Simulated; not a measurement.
# Nb3C2: one candidate structure, part 2 of 2

Aim: relax Nb3C2 from this start, Mg3P2 type (Pn-3m, No. 224), and see where it ends.

DFT PBE, scalar-relativistic, plane waves, PAW. Earlier steps stand in the parts before.

### 4 Full relaxation (candidate A)

input.yaml

```yaml
crystal:
  lattice:
    - [5.2929046983, 0.0, 0.0]
    - [0.0, 5.2929046983, 0.0]
    - [0.0, 0.0, 5.2929046983]
  atoms:
    - { symbol: Nb, position: [0.0, 0.5, 0.5] }
    - { symbol: Nb, position: [0.0, 0.5, 0.0] }
    - { symbol: Nb, position: [0.5, 0.0, 0.5] }
    - { symbol: Nb, position: [0.0, 0.0, 0.5] }
    - { symbol: Nb, position: [0.5, 0.0, 0.0] }
    - { symbol: Nb, position: [0.5, 0.5, 0.0] }
    - { symbol: C, position: [0.25, 0.25, 0.25] }
    - { symbol: C, position: [0.25, 0.75, 0.75] }
    - { symbol: C, position: [0.75, 0.75, 0.25] }
    - { symbol: C, position: [0.75, 0.25, 0.75] }
basis:
  ecutwfc: 420
kpoints:
  mp_grid: { grid: [8, 8, 8] }
hamiltonian:
  xc: pbe
scf:
  occupations: { method: gaussian, width: 0.1 }
output:
  forces: true
  stress: true
  eigenvalues: true
relax:
  adjacent_minimum: "off"
  f_tol: 0.01
  max_steps: 80
  cell: { stress_tol: 0.05 }
```

Launch:

```console
$ dft run input.yaml --threads 1 --pin off --max-ram 2560MiB --backend cpu --events-out ev --progress --plain --runs-dir out
```

Output (excerpt; [...] marks lines left out):

```text
Warning: RAYON_NUM_THREADS=1 ignored (pool sized by the plan → 1); use --threads N
[...]
Pseudopotentials: kind: paw
Pseudopotential: Nb, paw, valence charge 13, recommended cutoff 420 eV (normal), Nb.paw
Pseudopotential: C, paw, valence charge 4, recommended cutoff 420 eV (normal), C.paw
Functional definition: PBE
[...]
Crystal: 10 atoms, lattice volume = 148.280 Å³
Basis set: ecut = 420 eV, 2945 PW (Γ), exchange–correlation on 72×72×72 points (8 copies of the dense FFT grid, shifted against one another)
Bands: 57, of which v1, the nominal top of the filled ones, is band 47 counted from 1 (46 counted from 0)
Symmetry: 48 space group operations
Space group: Pn-3m (ITA 224), of the structure as read, at distance tolerance 5.3e-5 Å
k-points: 35 of 512
[...]
SCF iter   1: F=—  HF=-28314.589676 eV  |F-HF|=—  |Δ(HF+E_count)|=         —  Δρ=6.60e-3  dr2=4.20e-2  ethr=1.77e-3  ⟨swp⟩=5.8  Hψ=7630  notcnv=0
[...]
  F+E_penalty+E_count = -28314.58573352 eV   max|allowed force component| = 9.902e-18 eV/Å   (the final SCF, on the basis selected at the relaxed cell)
  cell:  # Å, volume = 148.1953 Å³
    - [5.291897734551693, 1.5046327690525277e-35, -1.4043239177823593e-35]
    - [7.021619588911796e-36, 5.291897734551693, 2.0061770254033702e-36]
    - [-3.009265538105056e-35, 2.0061770254033702e-36, 5.291897734551693]
  atoms:
    - { symbol: Nb, position: [4.606415862671066e-36, 0.5, 0.5] }
    - { symbol: Nb, position: [5.7435100329370026e-36, 0.5, -1.1678312470559369e-35] }
    - { symbol: Nb, position: [0.5, 5.122031806414702e-36, 0.5] }
    - { symbol: Nb, position: [9.15479254373481e-36, -3.879963708190623e-36, 0.5] }
    - { symbol: Nb, position: [0.5, -8.832467803022706e-37, 8.410351204138831e-36] }
    - { symbol: Nb, position: [0.5, 0.5, 1.6641846971079534e-37] }
    - { symbol: C, position: [0.25, 0.25, 0.25] }
    - { symbol: C, position: [0.25, 0.75, 0.75] }
    - { symbol: C, position: [0.75, 0.75, 0.25] }
    - { symbol: C, position: [0.75, 0.25, 0.75] }
```

It took 87 s on 1 thread of Arm Neoverse V1, shared host; peak memory 0.51 GiB.

The steps of the relaxation:

| step | energy from step 1 (eV/cell) | largest force component (eV/Å) | pressure (GPa) | volume (Å³) |
| --- | --- | --- | --- | --- |
| 1 | 0.0000 | 0.0000 | -0.12 | 148.28 |
| 2 | -0.0001 | 0.0000 | 0.07 | 148.15 |
| 3 | -0.0001 | 0.0000 | 0.00 | 148.20 |
| 4 | 0.0000 | 0.0000 | 0.00 | 148.20 |

Step 1 is the start. Step 4 repeats the geometry before it on a plane-wave basis chosen anew for that cell, so its energy need not be comparable with the rows above.

|  | before | after | change |
| --- | --- | --- | --- |
| a (Å) | 5.293 | 5.292 | 0.0 % |
| b (Å) | 5.293 | 5.292 | 0.0 % |
| c (Å) | 5.293 | 5.292 | 0.0 % |
| volume (Å³/atom) | 14.83 | 14.82 | -0.1 % |
| shortest distance (Å) | 2.292 | 2.291 | 0.0 % |
| space group (0.01 Å) | Pn-3m | Pn-3m | same |

The run keeps the 48 symmetry operations of the start, so it could not have lowered the symmetry.

### 5 Variant: hubbard.sites [{species: Nb, l: d, u_eff: 5.0}], hubbard.double_counting fll

input.yaml: that of step 4 with these lines changed.

```diff
@@ -2,5 +2,5 @@
   lattice:
-    - [5.2929046983, 0.0, 0.0]
-    - [0.0, 5.2929046983, 0.0]
-    - [0.0, 0.0, 5.2929046983]
+    - [5.2918977346, 0.0, 0.0]
+    - [0.0, 5.2918977346, 0.0]
+    - [0.0, 0.0, 5.2918977346]
   atoms:
@@ -22,2 +22,3 @@
   xc: pbe
+  hubbard: { sites: [{ species: Nb, l: d, u_eff: 5.0 }], double_counting: fll }
 scf:
@@ -26,8 +27,3 @@
   forces: true
+  eigenvalues: true
   stress: true
-  eigenvalues: true
-relax:
-  adjacent_minimum: "off"
-  f_tol: 0.01
-  max_steps: 80
-  cell: { stress_tol: 0.05 }
```

Launch:

```console
$ dft run input.yaml --threads 1 --pin off --max-ram 2560MiB --backend cpu --events-out ev --progress --plain --runs-dir out
```

Output (excerpt; [...] marks lines left out):

```text
Warning: RAYON_NUM_THREADS=1 ignored (pool sized by the plan → 1); use --threads N
Nb: projections on atomic orbitals take those of the free atom [Ar 3d10] 4s2 4p6 4d4 5s1, of charge +0.00 (hamiltonian.pseudopotentials.projection_atoms); the dataset's partial waves leave at most 4.9e-6 of an orbital's norm unspanned inside its sphere
C: projections on atomic orbitals take those of the free atom [He] 2s2 2p2, of charge +0.00 (hamiltonian.pseudopotentials.projection_atoms); the dataset's partial waves leave at most 3.7e-9 of an orbital's norm unspanned inside its sphere
[...]
[... 4 set-up lines as earlier in the session ...]
[...]
Crystal: 10 atoms, lattice volume = 148.195 Å³
[...]
SCF converged after 10 iterations
Free energy (F): -28279.657312 eV
[...]
E sigma→0 (E₀):  -28279.644896 eV
Entropy (-TS):   -0.024831 eV (-2.483 meV/atom)
Fermi energy:    15.540539 eV
[...]
--- Forces (eV/Å), atoms counted from 1 ---
  atom   1  Nb    -0.00000000     0.00000000    -0.00000000
  atom   2  Nb     0.00000000     0.00000000    -0.00000000
  atom   3  Nb     0.00000000     0.00000000     0.00000000
  atom   4  Nb    -0.00000000    -0.00000000     0.00000000
  atom   5  Nb    -0.00000000     0.00000000     0.00000000
  atom   6  Nb    -0.00000000     0.00000000     0.00000000
  atom   7  C      0.00000000     0.00000000     0.00000000
  atom   8  C      0.00000000    -0.00000000    -0.00000000
[...]
--- Stress (GPa, compression-positive) ---
        4.807715      -0.000000       0.000000
       -0.000000       4.807715       0.000000
        0.000000       0.000000       4.807715
  P = ⅓ Tr σ = 4.8077 GPa (48.077 kbar)
--- Band table (eV; the first three rows and the last of 35) ---
[...]
Occupation matrices written to <dir>
```

It took 33 s on 1 thread of Arm Neoverse V1, shared host; peak memory 0.71 GiB.

```
    run     ending                                        energy change  pressure (GPa)  gap (eV)  force (eV/Å)  cycles  time
 step 4  converged                                                    0             0.0      0.00          0.00       -  87 s
variant  converged  +3.49 eV/atom (U changed: no physical gain or loss)             4.8      0.00          0.00      10  33 s
```

Changing the Hubbard U moves the energy by +3.49 eV/atom, and the pressure goes from 0.0 to 4.8 GPa. The U term adds an energy of its own, so the shift says nothing about which run is better.

### 6 Results

This closing draws on all 2 parts.

Formation energies count from the elements, computed with the same settings in runs not shown here.

Rows marked E are candidates relaxed earlier by the same steps.

```
candidate                                     start  space group at the end  atoms  volume (Å³/atom)  energy above the lowest (meV/atom)  gap on the mesh (eV)  formation energy (eV/atom)
       E1  A-type sesquioxide type (P-3m1, No. 164)                   P-3m1      5             13.12                                 0.0                  0.00                      -0.507
        A               Mg3P2 type (Pn-3m, No. 224)                   Pn-3m     10             14.82                               797.9                  0.00                      +0.291
```

E1 (P-3m1) is lowest, 798 meV/atom under A. Other structures, not tried here, may lie lower. With -0.51 eV/atom the lowest lies under the elements, which doesn't yet make it stable against other compounds of them.
